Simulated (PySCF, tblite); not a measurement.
# C2H5F3OSi2, a small gas-phase stand-in for a defect centre: NMR shifts, core binding energies and electronic excitations, part 2 of 2

tblite 0.8.0 and PySCF 2.14.0. Atoms count from 0, parts from 1. Earlier steps stand in the parts before.

## 5. Core-electron binding energies: SCAN, X2C

What the job is given:

```
{"job": {"kind": "xps", "holes": 5}, "charge": 0, "multiplicity": 1}
C     -0.125694    -0.293802     0.433483
C     -1.218136     0.189583     1.033254
Si     0.726250    -1.915038     0.892624
O      0.516755     0.349419    -0.600403
Si     0.102884     1.675067    -1.449652
F      1.206012     1.884706    -2.572245
F     -1.322944     1.514184    -2.141402
F      0.044303     2.981656    -0.539502
H     -1.683063     1.140233     0.750054
H     -1.682531    -0.369715     1.846829
H      2.125838    -1.632723     1.326041
H      0.759356    -2.811678    -0.299658
H     -0.040664    -2.552880     2.000960
```

Method: delta-SCF UKS SCAN, pcX-2 on the ionised atom, pcseg-1 elsewhere, spin-free X2C.

Log:

```text
ground state, core basis on atom 0 (C), 176 functions
  cycle   1  E = -1034.21174977  |g| = 9.37e-01
  cycle   2  E = -1033.99086041  |g| = 1.49e+00
  cycle   3  E = -1034.36531419  |g| = 8.48e-02
  cycle   4  E = -1034.36603950  |g| = 5.63e-02
  cycle   5  E = -1034.36674103  |g| = 2.42e-02
  cycle   6  E = -1034.36686567  |g| = 7.39e-03
  cycle   7  E = -1034.36688361  |g| = 1.37e-03
  cycle   8  E = -1034.36688135  |g| = 9.12e-04
  cycle   9  E = -1034.36688106  |g| = 9.17e-05
  E(ground) = -1034.42371663 Eh
hole in C 1s of atom 0
  cycle   1  E = -1023.03707457  |g| = 1.51e+00
  cycle   2  E = -1021.67658506  |g| = 2.24e+00
  cycle   3  E = -1023.48681714  |g| = 5.39e-01
  cycle   4  E = -1023.52910066  |g| = 4.29e-01
  cycle   5  E = -1023.61236078  |g| = 1.28e-01
  cycle   6  E = -1023.61835103  |g| = 4.12e-02
  cycle   7  E = -1023.61911882  |g| = 1.42e-02
  cycle   8  E = -1023.61931823  |g| = 1.01e-02
  cycle   9  E = -1023.61944873  |g| = 7.00e-03
  cycle  10  E = -1023.61960038  |g| = 4.36e-03
  cycle  11  E = -1023.61967937  |g| = 2.71e-03
  cycle  12  E = -1023.61968545  |g| = 1.43e-03
  cycle  13  E = -1023.61968719  |g| = 9.86e-04
  cycle  14  E = -1023.61968842  |g| = 1.96e-04
  E(ion) = -1023.67589280 Eh   <S^2> = 0.8519   hole on atom = 1.000   binding energy = 292.463 eV
ground state, core basis on atom 1 (C), 176 functions
  cycle   1  E = -1034.36332315  |g| = 5.90e-02
  cycle   2  E = -1034.36291373  |g| = 4.46e-02
  cycle   3  E = -1034.36287605  |g| = 4.58e-02
  cycle   4  E = -1034.36343109  |g| = 9.67e-03
  cycle   5  E = -1034.36345330  |g| = 1.04e-03
  cycle   6  E = -1034.36345025  |g| = 2.98e-04
  E(ground) = -1034.42032039 Eh
hole in C 1s of atom 1
  cycle   1  E = -1023.09900051  |g| = 1.51e+00
  cycle   2  E = -1022.24068856  |g| = 1.90e+00
  cycle   3  E = -1023.57985981  |g| = 4.83e-01
  cycle   4  E = -1023.60890269  |g| = 4.34e-01
  cycle   5  E = -1023.68043698  |g| = 7.72e-02
  cycle   6  E = -1023.68277147  |g| = 2.81e-02
  cycle   7  E = -1023.68302785  |g| = 1.14e-02
  cycle   8  E = -1023.68308673  |g| = 3.07e-03
  cycle   9  E = -1023.68309898  |g| = 2.05e-03
  cycle  10  E = -1023.68310166  |g| = 1.22e-03
  cycle  11  E = -1023.68310321  |g| = 2.76e-04
  E(ion) = -1023.73971655 Eh   <S^2> = 0.7817   hole on atom = 1.000   binding energy = 290.634 eV
ground state, core basis on atom 2 (Si), 187 functions
  cycle   1  E = -1034.45498794  |g| = 2.86e-01
  cycle   2  E = -1034.45499816  |g| = 3.68e-02
  cycle   3  E = -1034.45460872  |g| = 4.73e-02
  cycle   4  E = -1034.45504190  |g| = 2.14e-02
  cycle   5  E = -1034.45515496  |g| = 1.77e-03
  cycle   6  E = -1034.45515598  |g| = 4.38e-04
  E(ground) = -1034.47072931 Eh
hole in Si 2p of atom 2
  cycle   1  E = -1030.17266551  |g| = 1.23e+00
  cycle   2  E = -1030.05946878  |g| = 1.06e+00
  cycle   3  E = -1030.40990494  |g| = 3.72e-01
  cycle   4  E = -1030.47483615  |g| = 1.94e-01
  cycle   5  E = -1030.49281860  |g| = 7.67e-02
  cycle   6  E = -1030.49535416  |g| = 2.42e-02
  cycle   7  E = -1030.49558053  |g| = 7.70e-03
  cycle   8  E = -1030.49560033  |g| = 3.18e-03
  cycle   9  E = -1030.49560545  |g| = 5.73e-04
  cycle  10  E = -1030.49560544  |g| = 4.59e-04
  E(ion) = -1030.52263230 Eh   <S^2> = 0.7523   hole on atom = 1.002   binding energy = 107.433 eV
  2p3/2 = 107.217 eV   2p1/2 = 107.840 eV
ground state, core basis on atom 3 (O), 176 functions
  cycle   1  E = -1034.39676685  |g| = 1.04e-01
  cycle   2  E = -1034.39524216  |g| = 1.04e-01
  cycle   3  E = -1034.39637494  |g| = 6.84e-02
  cycle   4  E = -1034.39726374  |g| = 1.71e-02
  cycle   5  E = -1034.39733918  |g| = 3.55e-03
  cycle   6  E = -1034.39733761  |g| = 4.33e-04
  E(ground) = -1034.45129959 Eh
hole in O 1s of atom 3
  cycle   1  E = -1013.73361978  |g| = 2.23e+00
  cycle   2  E = -1012.90494292  |g| = 2.39e+00
  cycle   3  E = -1014.30153457  |g| = 7.41e-01
  cycle   4  E = -1014.40069328  |g| = 5.54e-01
  cycle   5  E = -1014.56041469  |g| = 8.44e-02
  cycle   6  E = -1014.56241382  |g| = 5.53e-02
  cycle   7  E = -1014.56354638  |g| = 9.06e-03
  cycle   8  E = -1014.56357500  |g| = 4.01e-03
  cycle   9  E = -1014.56358583  |g| = 1.41e-03
  cycle  10  E = -1014.56359058  |g| = 9.40e-04
  cycle  11  E = -1014.56359380  |g| = 8.08e-04
  cycle  12  E = -1014.56359930  |g| = 6.44e-04
  cycle  13  E = -1014.56360150  |g| = 4.72e-04
  E(ion) = -1014.61941236 Eh   <S^2> = 0.7638   hole on atom = 1.000   binding energy = 539.653 eV
ground state, core basis on atom 4 (Si), 187 functions
  cycle   1  E = -1034.49590392  |g| = 3.13e-01
  cycle   2  E = -1034.49182111  |g| = 2.01e-01
  cycle   3  E = -1034.49215232  |g| = 1.82e-01
  cycle   4  E = -1034.49806811  |g| = 5.09e-02
  cycle   5  E = -1034.49869824  |g| = 1.26e-02
  cycle   6  E = -1034.49873336  |g| = 1.76e-03
  cycle   7  E = -1034.49873427  |g| = 6.44e-04
  cycle   8  E = -1034.49873445  |g| = 1.87e-04
  E(ground) = -1034.51389403 Eh
hole in Si 2p of atom 4
  cycle   1  E = -1030.10887640  |g| = 1.25e+00
  cycle   2  E = -1029.38802492  |g| = 1.47e+00
  cycle   3  E = -1030.29813577  |g| = 4.43e-01
  cycle   4  E = -1030.40129862  |g| = 1.02e-01
  cycle   5  E = -1030.40489862  |g| = 6.68e-02
  cycle   6  E = -1030.40641314  |g| = 3.48e-02
  cycle   7  E = -1030.40690412  |g| = 1.32e-02
  cycle   8  E = -1030.40698457  |g| = 3.57e-03
  cycle   9  E = -1030.40698938  |g| = 2.02e-03
  cycle  10  E = -1030.40699026  |g| = 5.43e-04
  cycle  11  E = -1030.40699032  |g| = 3.36e-04
  E(ion) = -1030.43459992 Eh   <S^2> = 0.7513   hole on atom = 1.003   binding energy = 111.003 eV
  2p3/2 = 110.810 eV   2p1/2 = 111.436 eV
```

It took 37 s on 1 thread of Intel Xeon 6975P-C, shared host; peak memory 0.7 GiB.

The holes in one table. −ε is the ground-state orbital energy:

```
       hole  stands for  ΔSCF (eV; 2p as the shell's mean)  −ε (eV)   ⟨S²⟩
  C1s on C0          C0                  292.46 (doubtful)    275.9  0.852
  C1s on C1          C1                             290.63    274.2  0.782
Si2p on Si2         Si2                             107.42     96.6  0.752
  O1s on O3          O3                             539.65    518.3  0.764
Si2p on Si4         Si4                             111.02     99.6  0.751
```

Doubtful: the ion did not converge, its hole moved, or its ⟨S²⟩ is well above 0.75.

With the spin-orbit splitting: Si2 2p3/2 107.22, 2p1/2 107.84 eV; Si4 2p3/2 110.81, 2p1/2 111.44 eV. The table gives each 2p level as the mean over the whole 2p shell (two parts 2p3/2, one part 2p1/2), which differs a little from the single hole in the log.

## 6. Ultraviolet spectrum: CAM-B3LYP/def2-SVPD

Same as in step 5 but for these lines:

```diff
@@ -1,2 +1,2 @@
-{"job": {"kind": "xps", "holes": 5}, "charge": 0, "multiplicity": 1}
+{"job": {"kind": "uv", "xc": "CAM-B3LYP", "basis": "def2-SVPD", "nstates": 6, "ntriplets": 2, "ip": true}, "charge": 0, "multiplicity": 1}
 C     -0.125694    -0.293802     0.433483
```

Level: TDDFT CAM-B3LYP/def2-SVPD, vertical, gas phase, core orbitals frozen in the response.

Log:

```text
coarse grid: 12864 points
cycle   1  E = -1032.2490764108  dE =  8.344e-01  |g| = 9.273e-01  |ddm| = 5.642e+00
cycle   2  E = -1032.2148016645  dE =  3.427e-02  |g| = 1.094e+00  |ddm| = 3.597e+00
cycle   3  E = -1032.4043405302  dE = -1.895e-01  |g| = 5.898e-02  |ddm| = 1.321e+00
cycle   4  E = -1032.4049199667  dE = -5.794e-04  |g| = 2.650e-02  |ddm| = 1.764e-01
cycle   5  E = -1032.4050635662  dE = -1.436e-04  |g| = 1.396e-02  |ddm| = 5.539e-02
cycle   6  E = -1032.4051048664  dE = -4.130e-05  |g| = 2.438e-03  |ddm| = 2.038e-02
cycle   7  E = -1032.4051062259  dE = -1.360e-06  |g| = 6.024e-04  |ddm| = 3.512e-03
final grid: 119152 points
cycle   8  E = -1032.5449024286  dE = -1.939e-05  |g| = 2.889e-03  |ddm| = 4.985e-02
cycle   9  E = -1032.5449022403  dE =  1.883e-07  |g| = 3.252e-03  |ddm| = 6.829e-03
cycle  10  E = -1032.5449040681  dE = -1.828e-06  |g| = 2.145e-04  |ddm| = 2.905e-03
cycle  11  E = -1032.5449040754  dE = -7.286e-09  |g| = 1.325e-04  |ddm| = 4.878e-04
cycle  12  E = -1032.5449040792  dE = -3.866e-09  |g| = 3.431e-05  |ddm| = 2.089e-04
cycle  13  E = -1032.5449040795  dE = -2.333e-10  |g| = 1.059e-05  |ddm| = 4.467e-05
converged SCF energy = -1032.5449040795

Static polarisability (au): isotropic 76.346, principal 61.945 81.047 86.046

Singlet excitations
state   eV       nm        f      main configurations
  1   6.7471    183.8   0.28434   H->L 0.95
  2   6.8413    181.2   0.01597   H->L+1 0.84
  3   7.3176    169.4   0.00314   H-1->L 0.89
  4   7.6579    161.9   0.00411   H->L+2 0.48, H->L+3 0.29
  5   7.7449    160.1   0.00182   H->L+4 0.51, H->L+3 0.30
  6   8.1696    151.8   0.00470   H->L+2 0.31, H->L+4 0.23, H->L+3 0.22

Triplet excitations (Tamm-Dancoff, eV): 4.0887 6.6885
Vertical ionisation energy (delta-SCF) = 9.9780 eV
```

Run time: 62 s. Hardware: 1 thread of Intel Xeon 6975P-C, shared host; peak memory 1.2 GiB.

Frontier orbitals and where they lie:

```
orbital      eV                         atoms
 HOMO−3  -11.51  Si2 39 %, H10 28 %, H11 16 %
 HOMO−2  -11.49  Si2 40 %, H12 28 %, H11 17 %
 HOMO−1  -10.98    C0 28 %, O3 22 %, Si2 21 %
   HOMO   -9.19     C1 37 %, C0 29 %, O3 18 %
   LUMO    0.43    C1 31 %, C0 30 %, Si2 10 %
 LUMO+1    0.56    Si4 39 %, Si2 11 %, O3 9 %
 LUMO+2    1.32   Si2 40 %, Si4 11 %, H12 7 %
```

With each of the 6 states as a Gaussian band of 0.4 eV half-width at 1/e, the curve within the window shown has maxima at 183 nm (ε 12,000) L/(mol cm). Beyond the last state computed it falls off for lack of states. The curve at chosen wavelengths:

| nm | ε (L/mol/cm) |
| --- | --- |
| 146 | 114 |
| 148 | 169 |
| 150 | 219 |
| 153 | 275 |
| 155 | 301 |
| 157 | 323 |
| 159 | 349 |
| 161 | 393 |
| 164 | 571 |
| 166 | 873 |
| 168 | 1448 |
| 170 | 2407 |
| 172 | 3807 |
| 175 | 6598 |
| 177 | 8616 |
| 179 | 10401 |
| 181 | 11645 |
| 183 | 12140 |
| 186 | 11405 |
| 188 | 10125 |
| 190 | 8486 |
| 192 | 6739 |
| 194 | 5088 |
| 197 | 3057 |
| 199 | 2062 |
| 201 | 1336 |

Ground-state properties from the same run:

```
           property  computed
  dipole moment (D)      1.93
polarisability (Å³)     11.31
 HOMO–LUMO gap (eV)      9.62
      −ε(HOMO) (eV)      9.19
```

## 7. Results

The summary covers parts 1 to 2.

| quantity | value |
| --- | --- |
| point group | C1 |
| rotational constants (main isotopes) | 2.61, 0.78, 0.71 GHz |
| 13C shifts against TMS (PBE0/pcSseg-1) | 163.7, 118.1 ppm |
| 1H shifts against TMS (PBE0/pcSseg-1) | 5.34, 5.25, 4.28, 4.26, 3.98 ppm |
| 29Si shifts against TMS (PBE0/pcSseg-1) | -68.1, -98.8 ppm |
| 17O shifts against H2O (PBE0/pcSseg-1) | 127.8 ppm |
| 19F shifts against CFCl3 (PBE0/pcSseg-1) | -154.6, -158.5, -160.8 ppm |
| potential on the surface of density 0.002 e/bohr³, 1st and 99th percentile | -0.61 V and 1.67 V |
| Si2p binding energies, SCAN/pcX-2 | Si4 111.02, Si2 107.42 eV |
| C1s binding energies, SCAN/pcX-2 (standing for 1 of 2 atoms) | C1 290.63 eV |
| O1s binding energies, SCAN/pcX-2 | O3 539.65 eV |
| lowest singlet (CAM-B3LYP/def2-SVPD) | 6.75 eV (184 nm), f = 0.284 |
| lowest triplet | 4.09 eV |
| vertical ionisation energy (ΔSCF) | 9.98 eV |

Bonds broke on relaxing, so the results belong to the rearranged structure. New bonds formed on relaxing, so the results belong to the rearranged structure. The start of the PBE0/def2-SVP relaxation was shaken at random by about 0.01 Å, so part of the energy gained, and of the first lengths quoted, undoes that. The optimisation took 9 steps and gained 0.186 eV; among the close pairs (by a distance rule), O3–Si4 changed most, from 1.584 to 1.628 Å (PBE0/def2-SVP). Shifts at one fixed geometry are not the observed spectrum, which averages over the motion. By nearest atom (PBE0/pcSseg-1), the HOMO sits on C1 38 %; C0 28 % and the LUMO on C0, C1 about 29 % each; H8, H9 about 8 % each. At SCAN/pcX-2: The Si2p levels kept as sound span 3.59 eV, from Si2 up to Si4. The lowest singlet, at 6.75 eV, is HOMO→LUMO 0.95 and is bright. The lowest triplet lies 2.66 eV below the lowest singlet (triplets in Tamm-Dancoff, singlets in full TDDFT). The orbital energy would give 9.19 eV for ionisation, ΔSCF gives 9.98 eV. A capped cluster stands for the solid here, so long-range fields and strain are missing, and bands or shifts of the capping hydrogens have no counterpart in it.
